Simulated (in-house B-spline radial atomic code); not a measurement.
**Fr⁷⁰⁺: excited configurations**

How much energy does it take to promote electrons of Fr⁷⁰⁺ to other shells? Each configuration is solved by itself and compared with the reference.

The numbers are computed with in-house B-spline radial atomic code version 1 (Dirac-Hartree-Fock, average of configuration, Fermi nucleus, basis-set limit), except any that are marked as measured or tabulated.

### 1 Starting point

```
element       : francium (Z = 87)
charge        : +70
electrons     : 17
configuration : [Ne] 3s2 3p5
Hamiltonian   : Dirac-Coulomb
nucleus       : Fermi, rms radius 5.695 fm
```

Outer shells as boxes (Hund's rule):

[Ne] 3s2 3p5
```
[Ne] core
3s [↑↓]
3p [↑↓][↑↓][↑ ]
```

The boxes draw the filling by Hund's rule, which heavy ions in jj coupling don't follow; these runs average over all states of the configuration.

Input settings:

```ini
Z = 87
electrons = 17.0
configuration = [Ne] 3s2 3p5
hamiltonian = dirac
method = hf
spin_polarised = False
nucleus = fermi
rms_radius = 5.6951
mass_number = 223
atomic_mass = 223.019734241
speed_of_light = 137.035999084
```

From the earlier run of the reference: total energy -18426.747854 hartree. Levels, eight at most:

```csv
orbital,occupation,energy (eV),<r> (bohr)
1s1/2,2,-107833.9,0.01480
2s1/2,2,-24566.5,0.06085
2p1/2,2,-23886.0,0.04968
2p3/2,4,-20918.0,0.05890
3s1/2,2,-9710.13,0.1500
3p1/2,1.66667,-9445.32,0.1403
3p3/2,3.33333,-8660.69,0.1543
```

### 2 Configuration [Ne] 3s1 3p6

Changes to the settings of step 1:

```diff
@@ -2,3 +2,3 @@
 electrons = 17.0
-configuration = [Ne] 3s2 3p5
+configuration = [Ne] 3s1 3p6
 hamiltonian = dirac
```

From the run's result record (rounded, not every field):

```text
status: converged
iterations: 7
energy [hartree]: {"total": -18397.3748174, "kinetic": 22744.0618653, "nuclear": -42656.1827347, "coulomb": 1720.36294226, "exact_exchange": -205.61689018}
breit [hartree]: {"gaunt": 28.4632, "retardation": -2.698325, "frequency_dependence": -0.7406177}
qed [hartree]: {"self_energy": 26.09335, "uehling": -6.016756, "wichmann_kroll": 0.2997272}
recoil [hartree]: 0.03100831
total_with_corrections [hartree]: -18351.9432286
orbitals [hartree, bohr; first row names the columns]:
  - ["name", "occ", "eps", "<r>"]
  - ["1s1/2", 2.0, -3962.6124, 0.014799]
  - ["2s1/2", 2.0, -902.46815, 0.060907]
  - ["2p1/2", 2.0, -877.74256, 0.049641]
  - ["2p3/2", 4.0, -768.67007, 0.058853]
  - ["3s1/2", 1.0, -357.47423, 0.14994]
  - ["3p1/2", 2.0, -346.73334, 0.14039]
  - ["3p3/2", 4.0, -317.84035, 0.15443]
sum_r [bohr^k]: {"-1": 490.3933, "1": 1.534538, "2": 0.214809}
energy_minus_base [hartree]: 29.3730363
energy_minus_base_with_corrections [hartree]: 29.1348029
```

Wall time 0.22 s (1 thread, shared host).

energy_minus_base is the energy less that of the reference run.

### 3 [Ne] 3s1 3p5 3d1

Changes to the settings of step 2:

```diff
@@ -2,3 +2,3 @@
 electrons = 17.0
-configuration = [Ne] 3s1 3p6
+configuration = [Ne] 3s1 3p5 3d1
 hamiltonian = dirac
```

From the record:

```text
status: converged
iterations: 7
energy [hartree]: {"total": -18373.0719204, "kinetic": 22684.5592307, "nuclear": -42576.680729, "coulomb": 1718.55168588, "exact_exchange": -199.502107915}
breit [hartree]: {"gaunt": 28.14057, "retardation": -2.66361, "frequency_dependence": -0.7189315}
qed [hartree]: {"self_energy": 26.03489, "uehling": -6.011756, "wichmann_kroll": 0.2994046}
recoil [hartree]: 0.0308947
total_with_corrections [hartree]: -18327.9604573
orbitals [hartree, bohr; first row names the columns]:
  - ["name", "occ", "eps", "<r>"]
  - ["1s1/2", 2.0, -3963.1067, 0.014797]
  - ["2s1/2", 2.0, -901.98837, 0.060899]
  - ["2p1/2", 2.0, -877.3403, 0.049674]
  - ["2p3/2", 4.0, -768.18114, 0.058907]
  - ["3s1/2", 1.0, -356.8281, 0.15004]
  - ["3p1/2", 1.6667, -346.50184, 0.14041]
  - ["3p3/2", 3.3333, -317.67549, 0.15445]
  - ["3d3/2", 0.4, -306.96193, 0.13157]
  - ["3d5/2", 0.6, -300.6548, 0.13578]
sum_r [bohr^k]: {"-1": 489.4794, "1": 1.519341, "2": 0.2096305}
energy_minus_base [hartree]: 53.6759333
energy_minus_base_with_corrections [hartree]: 53.1175742
```

It took 0.4 s on 1 thread, shared host.

### 4 [He] 2s2 2p5 3s2 3p5 5f1

Changes to the settings of step 3:

```diff
@@ -2,3 +2,3 @@
 electrons = 17.0
-configuration = [Ne] 3s1 3p5 3d1
+configuration = [He] 2s2 2p5 3s2 3p5 5f1
 hamiltonian = dirac
```

From the record:

```text
status: converged
iterations: 14
energy [hartree]: {"total": -17725.5891229, "kinetic": 22015.1364071, "nuclear": -41100.2590748, "coulomb": 1543.17061502, "exact_exchange": -183.637070118}
breit [hartree]: {"gaunt": 26.01065, "retardation": -2.386566, "frequency_dependence": -0.6097005}
qed [hartree]: {"self_energy": 26.2467, "uehling": -6.107219, "wichmann_kroll": 0.3036711}
recoil [hartree]: 0.03144747
total_with_corrections [hartree]: -17682.1001391
orbitals [hartree, bohr; first row names the columns]:
  - ["name", "occ", "eps", "<r>"]
  - ["1s1/2", 2.0, -3980.7467, 0.01479]
  - ["2s1/2", 2.0, -913.33383, 0.060627]
  - ["2p1/2", 1.6667, -844.09985, 0.046372]
  - ["2p3/2", 3.3333, -734.82602, 0.055309]
  - ["3s1/2", 2.0, -361.66749, 0.14894]
  - ["3p1/2", 1.6667, -399.2203, 0.14214]
  - ["3p3/2", 3.3333, -368.99004, 0.15618]
  - ["5f5/2", 0.42857, -103.2812, 0.42942]
  - ["5f7/2", 0.57143, -102.7407, 0.43247]
sum_r [bohr^k]: {"-1": 472.5107, "1": 1.89904, "2": 0.418695}
energy_minus_base [hartree]: 701.158731
energy_minus_base_with_corrections [hartree]: 698.977892
```

It took 0.79 s on 1 thread, shared host.

Radial density 4πr²n(r) and radial functions P(r) = rR(r):

```csv
r (bohr),4πr²n,2p3/2,3p3/2,5f7/2
0.00124,22.77,0.0312,0.0065,0.0000
0.00180,36.82,0.0618,0.0128,0.0000
0.00262,57.05,0.1215,0.0251,0.0000
0.00380,82.51,0.2337,0.0481,0.0000
0.00553,109.1,0.4419,0.0903,0.0001
0.00804,126.7,0.8065,0.1626,0.0002
0.0117,125.3,1.4040,0.2756,0.0010
0.0170,109.8,2.2714,0.4216,0.0039
0.0247,107.5,3.3132,0.5390,0.0144
0.0359,129.9,4.1459,0.4536,0.0502
0.0522,123.3,4.1015,-0.1245,0.1578
0.0759,68.25,2.7418,-1.3452,0.4258
0.110,56.80,0.7347,-2.6342,0.9037
0.160,55.90,-0.4797,-2.7534,1.2984
0.233,14.54,-0.4358,-1.4526,0.6864
0.339,1.821,-0.1025,-0.3118,-1.1011
0.493,3.022,-0.0063,-0.0190,-1.7400
0.716,0.3780,-0.0001,-0.0002,-0.6207
1.04,0.001952,0.0000,0.0000,-0.0450
1.51,1.365e-07,0.0000,0.0000,-0.0004
```

Clear maxima of the radial density (full grid of the record): 0.0097, 0.043, 0.13, 0.41 bohr.

X-ray form factor of the spherical density:

```csv
sinθ/λ (1/Å),f (electrons)
0,17.000
0.1,16.969
0.2,16.878
0.3,16.731
0.4,16.534
0.6,16.020
0.8,15.402
1,14.741
1.4,13.415
1.8,12.115
2.5,9.860
4,6.453
6,4.711
```

### 5 Configuration [He] 2s2 2p5 3s2 3p5 6d1

Changes to the settings of step 4:

```diff
@@ -2,3 +2,3 @@
 electrons = 17.0
-configuration = [He] 2s2 2p5 3s2 3p5 5f1
+configuration = [He] 2s2 2p5 3s2 3p5 6d1
 hamiltonian = dirac
```

From the record:

```text
status: converged
iterations: 14
energy [hartree]: {"total": -17695.5334401, "kinetic": 21985.7128123, "nuclear": -41026.503617, "coulomb": 1528.82621282, "exact_exchange": -183.568848297}
breit [hartree]: {"gaunt": 26.03087, "retardation": -2.391285, "frequency_dependence": -0.6102027}
qed [hartree]: {"self_energy": 26.24796, "uehling": -6.107231, "wichmann_kroll": 0.3036718}
recoil [hartree]: 0.03131347
total_with_corrections [hartree]: -17652.0283441
orbitals [hartree, bohr; first row names the columns]:
  - ["name", "occ", "eps", "<r>"]
  - ["1s1/2", 2.0, -3981.5964, 0.01479]
  - ["2s1/2", 2.0, -914.24194, 0.06063]
  - ["2p1/2", 1.6667, -844.96623, 0.046372]
  - ["2p3/2", 3.3333, -735.69784, 0.055308]
  - ["3s1/2", 2.0, -362.56411, 0.14891]
  - ["3p1/2", 1.6667, -400.1485, 0.14212]
  - ["3p3/2", 3.3333, -369.91126, 0.15615]
  - ["6d3/2", 0.4, -73.361885, 0.68271]
  - ["6d5/2", 0.6, -72.61909, 0.69029]
sum_r [bohr^k]: {"-1": 471.663, "1": 2.154932, "2": 0.7408408}
energy_minus_base [hartree]: 731.214414
energy_minus_base_with_corrections [hartree]: 729.049687
```

Wall time 0.77 s (1 thread, shared host).

### 6 Run with [He] 2s2 2p5 3s2 3p5 4p1

Changes to the settings of step 5:

```diff
@@ -2,3 +2,3 @@
 electrons = 17.0
-configuration = [He] 2s2 2p5 3s2 3p5 6d1
+configuration = [He] 2s2 2p5 3s2 3p5 4p1
 hamiltonian = dirac
```

From the record:

```text
status: converged
iterations: 14
energy [hartree]: {"total": -17799.8701499, "kinetic": 22106.6330279, "nuclear": -41287.5662376, "coulomb": 1565.47030719, "exact_exchange": -184.407247371}
breit [hartree]: {"gaunt": 26.2293, "retardation": -2.425312, "frequency_dependence": -0.6186823}
qed [hartree]: {"self_energy": 26.26923, "uehling": -6.108573, "wichmann_kroll": 0.3037692}
recoil [hartree]: 0.03136164
total_with_corrections [hartree]: -17756.1890613
orbitals [hartree, bohr; first row names the columns]:
  - ["name", "occ", "eps", "<r>"]
  - ["1s1/2", 2.0, -3978.7457, 0.01479]
  - ["2s1/2", 2.0, -911.8643, 0.060644]
  - ["2p1/2", 1.6667, -842.59138, 0.046383]
  - ["2p3/2", 3.3333, -733.41226, 0.055324]
  - ["3s1/2", 2.0, -360.64276, 0.14903]
  - ["3p1/2", 1.6667, -398.13873, 0.1422]
  - ["3p3/2", 3.3333, -367.93638, 0.15626]
  - ["4p1/2", 0.33333, -184.77181, 0.27422]
  - ["4p3/2", 0.66667, -173.49808, 0.29325]
sum_r [bohr^k]: {"-1": 474.6637, "1": 1.75542, "2": 0.3011562}
energy_minus_base [hartree]: 626.877704
energy_minus_base_with_corrections [hartree]: 624.88897
```

Wall time 0.56 s (1 thread, shared host).

### 7 Energies above the reference

| net move | configuration | energy above the reference (eV) | with Breit, QED, recoil (eV) | largest <r> (bohr) |
| --- | --- | --- | --- | --- |
| 3s → 3p | [Ne] 3s1 3p6 | 799.28 | 792.80 | 0.154 |
| 3s → 3d | [Ne] 3s1 3p5 3d1 | 1460.60 | 1445.40 | 0.154 |
| 2p → 4p | [He] 2s2 2p5 3s2 3p5 4p1 | 17058.2 | 17004.1 | 0.293 |
| 2p → 5f | [He] 2s2 2p5 3s2 3p5 5f1 | 19079.5 | 19020.2 | 0.432 |
| 2p → 6d | [He] 2s2 2p5 3s2 3p5 6d1 | 19897.4 | 19838.5 | 0.690 |

Quantum defects of the promoted electron, δ = n − ζ/√(−2ε) with ζ = 71 and ε its orbital energy in hartree:

| promotion | δ |
| --- | --- |
| 2p → 4p | 0.229 |
| 2p → 5f | 0.053 |
| 2p → 6d | 0.121 |

**Reading.** The lowest of them is 3s → 3p at 799.28 eV and the highest 2p → 6d at 19897.4 eV. Koopmans' estimate of the ionisation threshold is 8660.69 eV; 3 configurations exceed it by over 2 % and could autoionise. Of those tabulated, the defect is largest for 4p (0.23) and least for 5f (0.05); at this charge much of the defect is relativistic. Two partly filled shells share a symmetry and can mix in the average, which may lower the energy, for: 2p → 4p; 2p → 5f; 2p → 6d. These are averages over configurations, without correlation, not spectroscopic levels.
